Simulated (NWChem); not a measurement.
System: C3H4N2, triplet; SMILES of the neutral closed-shell parent c1cn[nH]c1

Here is an NWChem input.

```
start job
memory heap 200 mb stack 900 mb global 1100 mb
geometry units angstroms noautosym nocenter noautoz
  C     -0.600825     1.063718     0.087075
  C      0.739057     0.898319     0.003380
  N      1.099954    -0.434199    -0.123537
  N     -0.027116    -1.145912     0.194919
  C     -1.166874    -0.310419    -0.043137
  H     -1.167614     1.989278     0.166691
  H      1.527751     1.651484    -0.000518
  H     -0.024706    -2.078262    -0.206544
  H     -1.803512    -0.553479    -0.914432
end
basis spherical
  C library def2-svp
  N library def2-svp
  H library def2-svp
end
dft
  odft
  mult 3
  xc m06-2x
  iterations 150
end
cosmo
  dielec 2.0
end
task dft energy
```

All runs use the structure optimised with PBE0/def2-SVP, spin-unrestricted. The spin multiplicity was typed, not searched, and may not be the lowest. No stability test was run on the SCF state.

Level: M06-2X/def2-SVP with COSMO at NWChem's default radii, gas-phase geometry; the question gives the dielectric constant. Reactions with the solvent are ignored.

Question: Give the results of this calculation. (M06-2X/def2-SVP, spin-unrestricted, COSMO on the gas-phase geometry.) Quantities: electrostatic solvation energy (kcal/mol); dipole in solution (D).

Answer: 
```yaml
electrostatic solvation energy (kcal/mol): -2.8
dipole in solution (D): 1.92
```
